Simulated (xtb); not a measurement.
# C2H6InS (SMILES [CH2][In]([CH3])[SH]) at GFN2-xTB

Aim: the vertical doublet–quartet gap of C2H6InS at GFN2-xTB, from 2 runs. 

The results are computed with xtb 6.7.1.

10 further runs of the same task are left out: 10 set aside as unsound or not needed.

## (1) The structure to begin with

C2H6InS has 10 atoms, charge 0, and is taken as a doublet. As SMILES, `[CH2][In]([CH3])[SH]`. Geometry: a GFN2-xTB relaxation, a rough one for these elements and not checked as a minimum. This is one conformer, not always the lowest.

Bond lengths: C1–In2 2.180 Å, In2–C3 2.233 Å, In2–S4 2.434 Å, C1–H5 1.083 Å, C1–H6 1.081 Å, C3–H7 1.090 Å, C3–H8 1.089 Å, C3–H9 1.087 Å, S4–H10 1.327 Å. Some angles: C1–In2–C3 133.5°, C1–In2–S4 110.7°, C3–In2–S4 115.8°, In2–C1–H5 121.5°, In2–C1–H6 121.7°, In2–C3–H7 108.3°, In2–C3–H8 107.7°, In2–C3–H9 111.4°, In2–S4–H10 91.1°, H5–C1–H6 114.4°.

## (2) Energy and forces at GFN2-xTB

.CHRG reads:

```
0
```

.UHF reads:

```
1
```

in.coord reads:

```
$coord angs
    -1.4617500     1.4235300     0.7229100  C
    -0.0112400     0.0848300    -0.2014100  In
     1.2949600    -1.5449300     0.5871300  C
     0.1788200     0.5351400    -2.5860600  S
    -2.1032900     2.0609800     0.1266400  H
    -1.7917700     1.2866400     1.7435800  H
     2.3336400    -1.2401800     0.4634800  H
     1.1094900    -2.4364900    -0.0107200  H
     1.0879600    -1.7462400     1.6353000  H
    -0.6368100     1.5767400    -2.4808500  H
$end
```

The run is started by

```console
xtb in.coord --grad -P 1 | tee xtb.out
```

The program printed:

```text
* xtb version 6.7.1
[...]
          :  # basis functions                  34          :
[...]
          :  # electrons                        23          :
[...]
          :  Hamiltonian                  GFN2-xTB          :
[...]
          :  net charge                          0          :
          :  unpaired electrons                  1          :
[...]
   *** convergence criteria satisfied after 18 iterations ***
[...]
         ::                     SUMMARY                     ::
         :::::::::::::::::::::::::::::::::::::::::::::::::::::
         :: total energy             -11.696104127829 Eh    ::
         :: gradient norm              0.000930246454 Eh/a0 ::
         :: HOMO-LUMO gap              2.497756109799 eV    ::
         ::.................................................::
         :: SCC energy               -11.804916448274 Eh    ::
         :: -> isotropic ES            0.015483859932 Eh    ::
         :: -> anisotropic ES         -0.001247349236 Eh    ::
         :: -> anisotropic XC          0.007019956434 Eh    ::
         :: -> dispersion             -0.005010825205 Eh    ::
         :: repulsion energy           0.108812320445 Eh    ::
         :: add. restraining           0.000000000000 Eh    ::
         :: total charge               0.000000000000 e     ::
         :::::::::::::::::::::::::::::::::::::::::::::::::::::
[...]
        12        1.0000           -0.3541085              -9.6358 (HOMO)
        13                         -0.2623177              -7.1380 (LUMO)
[...]
     #   Z          covCN         q      C6AA      α(0)
     1   6 C        2.706    -0.151    31.857     9.238
     2  49 In       2.557     0.141   279.108    31.731
     3   6 C        3.618    -0.154    24.019     7.069
     4  16 S        1.778    -0.363   156.951    21.087
     5   1 H        0.925     0.074     2.047     2.238
     6   1 H        0.926     0.061     2.184     2.311
     7   1 H        0.925     0.072     2.060     2.244
     8   1 H        0.925     0.075     2.036     2.231
     9   1 H        0.925     0.064     2.154     2.295
    10   1 H        0.924     0.181     1.200     1.713
[...]
     #   Z sym  total        # sym  WBO       # sym  WBO       # sym  WBO
 ---------------------------------------------------------------------------
     1   6 C    3.157 --     6 H    0.947     5 H    0.934     2 In   0.904
                             3 C    0.193     4 S    0.173
     2  49 In   2.872 --     1 C    0.904     4 S    0.888     3 C    0.791
     3   6 C    3.982 --     9 H    0.946     7 H    0.937     8 H    0.936
                             2 In   0.791     1 C    0.193     4 S    0.164
     4  16 S    2.153 --    10 H    0.915     2 In   0.888     1 C    0.173
                             3 C    0.164
     5   1 H    0.994 --     1 C    0.934
     6   1 H    0.996 --     1 C    0.947
     7   1 H    0.994 --     3 C    0.937
     8   1 H    0.994 --     3 C    0.936
     9   1 H    0.995 --     3 C    0.946
    10   1 H    0.967 --     4 S    0.915
[...]
molecular dipole:
                 x           y           z       tot (Debye)
 q only:       -0.197      -0.049       0.973
   full:       -0.319      -0.099       1.288       3.382
molecular quadrupole (traceless):
[...]
          | TOTAL ENERGY              -11.696104127829 Eh   |
          | GRADIENT NORM               0.000930246454 Eh/α |
          | HOMO-LUMO GAP               2.497756109799 eV   |
           -------------------------------------------------
[...]
```

Standard error:

```text
normal termination of xtb
```

It took 0.043 s on 1 thread of Intel Xeon Platinum 8488C (Sapphire Rapids), shared host.

## (3) The quartet

coord reads:

```
$coord angs
    -1.4617500     1.4235300     0.7229100  C
    -0.0112400     0.0848300    -0.2014100  In
     1.2949600    -1.5449300     0.5871300  C
     0.1788200     0.5351400    -2.5860600  S
    -2.1032900     2.0609800     0.1266400  H
    -1.7917700     1.2866400     1.7435800  H
     2.3336400    -1.2401800     0.4634800  H
     1.1094900    -2.4364900    -0.0107200  H
     1.0879600    -1.7462400     1.6353000  H
    -0.6368100     1.5767400    -2.4808500  H
$end
```

The run is started by

```console
xtb coord --chrg 0 -u 3 --gfn2 --grad -P 1 | tee coord.out
```

The program printed, cut to the lines that bear on the results:

```text
* xtb version 6.7.1
[...]
          :  # basis functions                  34          :
[...]
          :  # electrons                        23          :
[...]
          :  Hamiltonian                  GFN2-xTB          :
[...]
          :  net charge                          0          :
          :  unpaired electrons                  3          :
[...]
   *** convergence criteria satisfied after 89 iterations ***
[...]
         ::                     SUMMARY                     ::
         :::::::::::::::::::::::::::::::::::::::::::::::::::::
         :: total energy             -11.562777103842 Eh    ::
         :: gradient norm              0.084519402328 Eh/a0 ::
         :: HOMO-LUMO gap              2.805464199446 eV    ::
         ::.................................................::
         :: SCC energy               -11.671589424287 Eh    ::
         :: -> isotropic ES            0.010289306846 Eh    ::
         :: -> anisotropic ES          0.000373590851 Eh    ::
         :: -> anisotropic XC          0.006928174741 Eh    ::
         :: -> dispersion             -0.005080018014 Eh    ::
         :: repulsion energy           0.108812320445 Eh    ::
         :: add. restraining           0.000000000000 Eh    ::
         :: total charge               0.000000000249 e     ::
         :::::::::::::::::::::::::::::::::::::::::::::::::::::
[...]
        13        1.0000           -0.2542191              -6.9177 (HOMO)
        14                         -0.1511202              -4.1122 (LUMO)
[...]
molecular dipole:
                 x           y           z       tot (Debye)
 q only:       -0.121      -0.006       0.540
   full:       -0.233      -0.046       0.887       2.335
molecular quadrupole (traceless):
[...]
          | TOTAL ENERGY              -11.562777103842 Eh   |
          | GRADIENT NORM               0.084519402328 Eh/α |
          | HOMO-LUMO GAP               2.805464199446 eV   |
           -------------------------------------------------
[...]
```

Standard error:

```text
normal termination of xtb
```

It took 0.064 s on 1 thread of Intel Xeon Platinum 8488C (Sapphire Rapids), shared host.

## (4) Outcome

Level: GFN2-xTB.

| quantity | value |
| --- | --- |
| doublet: total energy | -11.69610 Eh |
| doublet: dipole moment | 3.38 D |
| doublet: HOMO energy (partly filled) | -9.64 eV |
| doublet: LUMO energy | -7.14 eV |
| doublet: dispersion energy | -13.16 kJ/mol |
| doublet: largest force on an atom | 0.027 eV/Å |
| doublet: mean polarisability (D4 model) | 82.2 bohr³ |
| quartet: total energy | -11.56278 Eh |
| quartet: dipole moment | 2.33 D |
| quartet: HOMO energy (partly filled) | -6.92 eV |
| quartet: LUMO energy | -4.11 eV |
| quartet: dispersion energy | -13.34 kJ/mol |
| quartet: largest force on an atom | 2.817 eV/Å |
| quartet: mean polarisability (D4 model) | 82.4 bohr³ |
| vertical energy of the quartet above the doublet | 3.628 eV |

In words: The method runs without spin polarisation, so open shells lack the exchange term that lowers high spin: such gaps come out too high and can have the wrong sign. At this shape the quartet lies 3.63 eV (350 kJ/mol) above the doublet. Mulliken charges (quartet) run from -0.30 on S4 to +0.18 on In2.
